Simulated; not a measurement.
# Cd3O4: a trial structure relaxed, part 4 of 4

Where does Cd3O4 go from the start given, V3S4 type (C2/m, No. 12)?

DFT PBE, scalar-relativistic, plane waves, PAW. Earlier steps stand in the parts before.

## (5) Changed: ecutwfc 36.7 Ry

The input, input.yaml:

```yaml
crystal:
  lattice:
    - [5.9256920336, -1.6819801975, 0.0054874809]
    - [5.9256920336, 1.6819801975, 0.0054874809]
    - [-2.7293974085, 0.0, 5.0243445836]
  atoms:
    - { symbol: Cd, position: [0.7057888835, 0.7057888835, 0.7017045885] }
    - { symbol: Cd, position: [0.2942111165, 0.2942111165, 0.2982954115] }
    - { symbol: Cd, position: [0.0, 0.0, 0.0] }
    - { symbol: O, position: [0.1266940555, 0.1266940555, 0.4196119762] }
    - { symbol: O, position: [0.8733059445, 0.8733059445, 0.5803880238] }
    - { symbol: O, position: [0.643920535, 0.643920535, 0.0104903808] }
    - { symbol: O, position: [0.356079465, 0.356079465, 0.9895096192] }
basis:
  ecutwfc: "36.7 Ry"
kpoints:
  mp_grid: { grid: [12, 12, 8] }
hamiltonian:
  xc: pbe
scf:
  occupations: { method: gaussian, width: 0.1 }
output:
  forces: true
  eigenvalues: true
  stress: true
```

Started as:

```
> dft run input.yaml --threads 1 --pin off --max-ram 2560MiB --backend cpu --events-out ev --progress --plain --runs-dir out
```

Standard output:

```text
Warning: RAYON_NUM_THREADS=1 ignored (pool sized by the plan → 1); use --threads N
Engine: dft, x86_64-unknown-linux-gnu
Pseudopotentials: kind: paw
Pseudopotential: Cd, paw, valence charge 20, recommended cutoff 420 eV (normal), Cd.paw
Pseudopotential: O, paw, valence charge 6, recommended cutoff 420 eV (normal), O.paw
Functional definition: PBE
  parameter kappa = 0.804
  parameter beta = 0.06672455060314922
  exchange = pbe_x(kappa = kappa, mu = beta*pi^2/3)
  correlation = pbe_c(beta = beta)
Crystal: 7 atoms, lattice volume = 100.205 Å³
Basis set: ecut = 499.3289376138798 eV, 2531 PW (Γ), exchange–correlation on 90×90×90 points (8 copies of the dense FFT grid, shifted against one another)
Bands: 51, of which v1, the nominal top of the filled ones, is band 42 counted from 1 (41 counted from 0)
Symmetry: 4 space group operations
Space group: C2/m (ITA 12), of the structure as read, at distance tolerance 4.6e-5 Å
k-points: 320 of 1152
Non-local potential: Cd, projectors of the file, l = 0: 3, l = 1: 2, l = 2: 2, l = 3: 1
Non-local potential: O, projectors of the file, l = 0: 2, l = 1: 2, l = 2: 1
PAW form: soft (Blöchl's): semilocal exchange-correlation on the pseudo side does not see the compensation charge
PAW one-centre angular grid: Cd, 590 points (default); XC on 64 Gauss nodes
PAW one-centre angular grid: O, 110 points (default); XC on 64 Gauss nodes
Initial density: superposition of atomic densities (neutral atoms: chi_scale 0, normalization atom), corrected by the library's trained network
Initial wavefunctions: pseudopotential atomic-orbital guess
Functional: x = pbe(κ = 0.804, μ = 0.2195149727645171), c = pbe(β = 0.06672455060314922)
SCF iter   1: F=—  HF=-27027.404907 eV  |F-HF|=—  |Δ(HF+E_count)|=         —  Δρ=5.03e-3  dr2=9.27e-3  ethr=1.77e-3  ⟨swp⟩=5.1  Hψ=54932  notcnv=0  defer=426
preconditioner: auto → LDOS  [metal: Δε(μ)=0.001 eV  Ē_g=13.279 eV  σ=0.100 eV  W_gap=0.00  n_scr=38 (ndim 8)  ℏωp=28.7 eV  f_vac=0.111  D(μ)=9.73/eV (n_scr^D=118)  β→1.0]
SCF iter   2: F=—  HF=-27027.404669 eV  |F-HF|=—  |Δ(HF+E_count)|=   2.39e-4  Δρ=1.92e-3  dr2=1.86e-3  ethr=1.10e-5  ⟨swp⟩=2.1  Hψ=26670  notcnv=0  defer=671
SCF iter   3: F=—  HF=-27027.404369 eV  |F-HF|=—  |Δ(HF+E_count)|=   2.99e-4  Δρ=6.48e-4  dr2=6.35e-4  ethr=2.21e-6  ⟨swp⟩=1.7  Hψ=20175  notcnv=0  defer=671
SCF iter   4: F=—  HF=-27027.404302 eV  |F-HF|=—  |Δ(HF+E_count)|=   6.76e-5  Δρ=3.50e-4  dr2=1.86e-4  ethr=7.56e-7  ⟨swp⟩=2.0  Hψ=23727  notcnv=0  defer=671
SCF iter   5: F=—  HF=-27027.404264 eV  |F-HF|=—  |Δ(HF+E_count)|=   3.77e-5  Δρ=1.24e-4  dr2=1.97e-5  ethr=2.22e-7  ⟨swp⟩=2.0  Hψ=20666  notcnv=0  defer=671
SCF iter   6: F=—  HF=-27027.404233 eV  |F-HF|=—  |Δ(HF+E_count)|=   3.09e-5  Δρ=2.95e-5  dr2=9.54e-7  ethr=2.34e-8  ⟨swp⟩=2.0  Hψ=22330  notcnv=0  defer=671
SCF iter   7: F=—  HF=-27027.404233 eV  |F-HF|=—  |Δ(HF+E_count)|=   2.13e-7  Δρ=1.04e-5  dr2=1.12e-7  ethr=1.14e-9  ⟨swp⟩=2.3  Hψ=23387  notcnv=0  defer=671
SCF iter   8: F=-27027.404233 eV  HF=-27027.404234 eV  |F-HF|=3.26e-8  |Δ(HF+E_count)|=   2.06e-8  Δρ=5.24e-6  dr2=3.64e-8  ethr=1.19e-10  ⟨swp⟩=8.8  Hψ=54662  notcnv=0
SCF 1 converged in 8 iterations: F = -27027.404233 eV  dr2 = 3.64e-8
SCF converged after 8 iterations
Free energy (F): -27027.404233 eV
Harris-Foulkes:  -27027.404234 eV  (|F-HF|=3.26e-8)
Internal energy: -27027.354222 eV  (E = F + TS)
E sigma→0 (E₀):  -27027.379228 eV
Entropy (-TS):   -0.050011 eV (-7.144 meV/atom)
Fermi energy:    8.890706 eV
--- Per-component energies (eV) ---
  E_band       = -1318.766905
  E_kinetic    = 2202.751540
  E_local      = -11221.132601  (includes V_loc(G=0)·N_el)
  E_nonlocal   = 298.717281
  E_hartree    = 5099.971719
  E_xc         = -820.787229
  E_vxc        = -1035.427972  (∫ρ·V_xc dr)
  E_paw        = -12881.940571  (= ΣΔE_a)
  E_vpaw       = -1763.612231  (= ΣTr[D̂ρ^β])
  E_aug_tail   = 0.003929  (compensation charges beyond the density's cutoff)
  E_ewald      = -9704.938289
  E_smearing   = -0.050011  (= −TS)
  E_closure    = 0.000000  (closes the sum)
  Σ components = -27027.404233   (vs F -27027.404233, Δ=0.00e0)
--- Forces (eV/Å), atoms counted from 1 ---
  atom   1  Cd    -0.00325358    -0.00000000     0.00718157
  atom   2  Cd     0.00325358     0.00000000    -0.00718157
  atom   3  Cd     0.00000000     0.00000000     0.00000000
  atom   4  O      0.00679781     0.00000000    -0.00643206
  atom   5  O     -0.00679781    -0.00000000     0.00643206
  atom   6  O     -0.00232689     0.00000000    -0.00570339
  atom   7  O      0.00232689    -0.00000000     0.00570339
  max |Σ_I F_I| component: 8.67e-19 eV/Å
--- Stress (GPa, compression-positive) ---
       -0.004952       0.000000       0.016633
        0.000000       0.030666       0.000000
        0.016633       0.000000      -0.015004
  P = ⅓ Tr σ = 0.0036 GPa (0.036 kbar)
--- Band table (eV; the first three rows and the last of 320) ---
  k-point 0: bands = ["-91.5697", "-91.2792", "-91.2788", "-52.6720", "-52.6328", "-52.6157", "-52.3814", "-52.3810", "-52.3698", "-52.3679", "-52.3284", "-52.3213", "-8.1829", "-7.4441", "-7.3873", "-7.2856", "1.6270", "2.0034", "2.0197", "2.1360", "2.1839", "2.3330", "2.3569", "2.3861", "2.5879", "2.6954", "2.7460", "2.8074", "2.8785", "2.9617", "3.0100", "5.2052", "5.2290", "6.2706", "7.6494", "7.7367", "7.9390", "8.2409", "8.3088", "8.3484", "8.4910", "8.9662", "9.1003", "10.4075", "14.8480", "15.5524", "15.8147", "17.9420", "18.6095", "18.7630", "22.0567"]
  k-point 1: bands = ["-91.5697", "-91.2792", "-91.2788", "-52.6720", "-52.6328", "-52.6157", "-52.3815", "-52.3810", "-52.3698", "-52.3680", "-52.3282", "-52.3216", "-8.1526", "-7.4615", "-7.4245", "-7.2661", "1.6260", "2.0032", "2.0064", "2.1065", "2.1716", "2.2786", "2.3969", "2.4485", "2.5805", "2.6963", "2.7412", "2.8379", "2.8647", "2.9647", "2.9965", "5.2288", "5.3657", "6.3314", "7.5684", "7.6013", "7.9257", "7.9637", "8.2618", "8.4721", "8.5468", "8.8836", "9.0671", "10.7738", "14.9064", "15.4892", "15.7394", "17.9599", "18.5902", "19.0962", "21.8524"]
  k-point 2: bands = ["-91.5697", "-91.2791", "-91.2789", "-52.6720", "-52.6328", "-52.6157", "-52.3816", "-52.3809", "-52.3696", "-52.3682", "-52.3275", "-52.3222", "-8.0665", "-7.5210", "-7.4896", "-7.2394", "1.6080", "1.9672", "1.9886", "2.0791", "2.1443", "2.2742", "2.4259", "2.5073", "2.6089", "2.6891", "2.7487", "2.8343", "2.9084", "2.9532", "2.9668", "5.3053", "5.7278", "6.4599", "7.0513", "7.5435", "7.6817", "7.9827", "8.1361", "8.4101", "8.6474", "8.7621", "9.0053", "11.5699", "14.9434", "15.1460", "15.8031", "18.0709", "18.7433", "19.7438", "21.3170"]
  k-point 319: bands = ["-91.5697", "-91.2791", "-91.2790", "-52.6720", "-52.6328", "-52.6157", "-52.3815", "-52.3810", "-52.3691", "-52.3687", "-52.3258", "-52.3239", "-7.9730", "-7.5789", "-7.4783", "-7.2970", "1.6309", "1.9336", "2.0681", "2.1536", "2.1927", "2.2274", "2.3070", "2.4437", "2.4702", "2.7140", "2.7511", "2.8164", "2.8838", "2.9611", "3.0611", "5.6150", "5.6340", "6.7940", "6.9459", "7.5281", "7.6072", "7.7468", "8.0962", "8.1869", "8.5696", "8.7866", "8.8930", "13.2269", "13.3441", "15.7520", "15.9036", "18.4774", "19.1400", "19.2413", "19.9911"]
```

Wall time 2.9 min (1 thread of an x86-64 CPU, shared host); peak memory 1.4 GiB.

```tsv
run	ending	energy change	pressure (GPa)	gap (eV)	force (eV/Å)	cycles	time
step 4	converged	0	0.0	0.00	0.01	-	10 min
variant	converged	-4.1 meV/atom	0.0	0.00	0.01	8	2.9 min
```

Changing the cutoff moves the energy by -4.1 meV/atom. More plane waves (499.329 against 420 eV) lower the energy, so the reference carries about that much basis error.

## (6) Results

What follows sums up all 4 parts. Changes of volume or cell count from the first structure of part 1.

Formation energies count from the elements, computed with the same settings in runs not shown here.

```
                          quantity                                                                        value
               cell (conventional)  a = 11.851 Å, b = 3.364 Å, c = 5.718 Å, α = 90.00°, β = 118.46°, γ = 90.00°
                       space group                                                                C2/m (No. 12)
                            volume                                                                14.31 Å³/atom
                   gap on the mesh                                                                 none (metal)
formation energy from the elements                                                               -0.589 eV/atom
```

The space group stayed C2/m, and from the first guess the volume went from 13.23 to 14.31 Å³/atom. With -0.59 eV/atom it lies under the elements, which doesn't yet make it stable against other compounds of them. The final runs have no spin polarisation, so no magnetic state was tried and one may lie lower.
